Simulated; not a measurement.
# AlO (oxoaluminum) at U-wB97X/3-21G

What is the electronic atomisation energy of AlO (oxoaluminum) at U-wB97X/3-21G? 

Program for the calculation: unnamed code.

74 further runs of the same task are left out: 3 that didn't finish, 71 set aside as unsound or not needed.

## Step 1: The structure to begin with

AlO has 2 atoms, charge 0, and is taken as a doublet. SMILES: `[O]=[Al]`. The shape comes from GFN2-xTB, which is rough for such elements, and wasn't checked as a minimum.

Bond lengths: O1–Al2 1.570 Å.

## Step 2: A single-point energy at U-wB97X/3-21G

in.yaml

```yaml
crystal:
  periodic: [false, false, false]
  atoms:
    - {symbol: O, position_ang: [0.000000, 0.000000, 0.000000]}
    - {symbol: Al, position_ang: [0.000000, 0.000000, 1.570050]}
basis:
  gaussian: {orbitals: 3-21G.json}
magnetization: {spin_polarized: true, initial_magnetization: 1}
hamiltonian: {xc: {name: wB97X}}
accuracy: high
```

The basis set 3-21G is read from a file made from the Basis Set Exchange's data (not shown).

The run is started by

```bash
$ dft run in.yaml --threads 1 --pin off --max-ram 2610MiB --events-out events.jsonl --progress --plain --runs-dir runs
```

Standard output:

```text
Warning: RAYON_NUM_THREADS=1 ignored (pool sized by the plan → 1); use --threads N
Functional definition: wB97X
  name "wB97X"
  parameter omega = 0.3/bohr
  parameter cx = 0.157706
  parameter cx1 = 0.726479
  parameter cx2 = 1.04760
  parameter cx3 = -5.70635
  parameter cx4 = 13.2794
  parameter css1 = -4.33879
  parameter css2 = 18.2308
  parameter css3 = -31.7430
  parameter css4 = 17.2901
  parameter cos1 = 2.37031
  parameter cos2 = -11.3995
  parameter cos3 = 6.58405
  parameter cos4 = -3.78132
  exchange = spin_sum(e_x_unif_sr(omega)*poly(b97_u_x, 1 - cx, cx1, cx2, cx3, cx4)) + cx*exact_x_sr(omega)
      + exact_x_lr(omega)
  correlation = spin_sum(e_c_pw_same_spin*poly(b97_u_same, 1, css1, css2, css3, css4))
      + integral(e_c_pw_opposite_spin*poly(b97_u_opposite, 1, cos1, cos2, cos3, cos4))
411 factors; integrals over basis functions are off by at most 4.9e-9 eV
144 factors; integrals over basis functions are off by at most 1.7e-9 eV
mean field evaluation 1: about -8584.0438 eV, gradient 4.5e1 eV
mean field evaluation 2: about -8516.7366 eV, gradient 1.2e2 eV
mean field evaluation 4: about -8593.4362 eV, gradient 1.5e0 eV
mean field evaluation 8: about -8593.4748 eV, gradient 6.0e-2 eV
mean field evaluation 16: about -8593.4752 eV, gradient 4.7e-4 eV
mean field -8593.47523195 eV, -315.8043899074 hartree, gradient 3.0e-8 eV, S^2 0.758325; 1 other end points of the search recorded, 0 dependent functions left out
reference -8593.47522986 eV, -315.8043898306 hartree; 11, 10 occupied and 11, 12 virtual orbitals, 411 factors
Total energy: -8593.47522986 eV, -315.8043898306 hartree
```

It took 2.5 s on 1 thread of AMD EPYC 9R45 (Zen 5), shared host; peak memory 0.31 GiB.

## Step 3: The Al atom, same level

job.yaml

```yaml
crystal:
  periodic: [false, false, false]
  atoms:
    - {symbol: Al, position_ang: [0.000000, 0.000000, 0.000000]}
basis:
  gaussian: {orbitals: 3-21G.json}
magnetization: {spin_polarized: true, initial_magnetization: 1}
hamiltonian: {xc: {name: wB97X}}
accuracy: high
```

The basis set 3-21G is read from a file made from the Basis Set Exchange's data (not shown).

Run the same way, it converges to -241.01019 Eh (log not shown).

## Step 4: The O atom at the same level

job.yaml

```yaml
crystal:
  periodic: [false, false, false]
  atoms:
    - {symbol: O, position_ang: [0.000000, 0.000000, 0.000000]}
basis:
  gaussian: {orbitals: 3-21G.json}
accuracy: high
hamiltonian: {xc: {name: wB97X}}
magnetization: {spin_polarized: true, initial_magnetization: 2}
```

The basis set 3-21G is read from a file made from the Basis Set Exchange's data (not shown).

Run the same way, it converges to -74.64569 Eh (log not shown).

## Step 5: What came out

Level: U-wB97X/3-21G.

| quantity | value |
| --- | --- |
| molecule: total energy | -315.80439 Eh |
| molecule: ⟨S²⟩ | 0.758 |
| Al atom: total energy | -241.01019 Eh |
| Al atom: ⟨S²⟩ | 0.750 |
| O atom: total energy | -74.64569 Eh |
| O atom: ⟨S²⟩ | 2.001 |
| electronic atomisation energy | 4.041 eV |

What this shows: Taking the molecule apart into free atoms costs 4.04 eV (93 kcal/mol), before zero-point energy and without spin-orbit coupling. The basis has no polarisation functions, which makes bonds too weak.
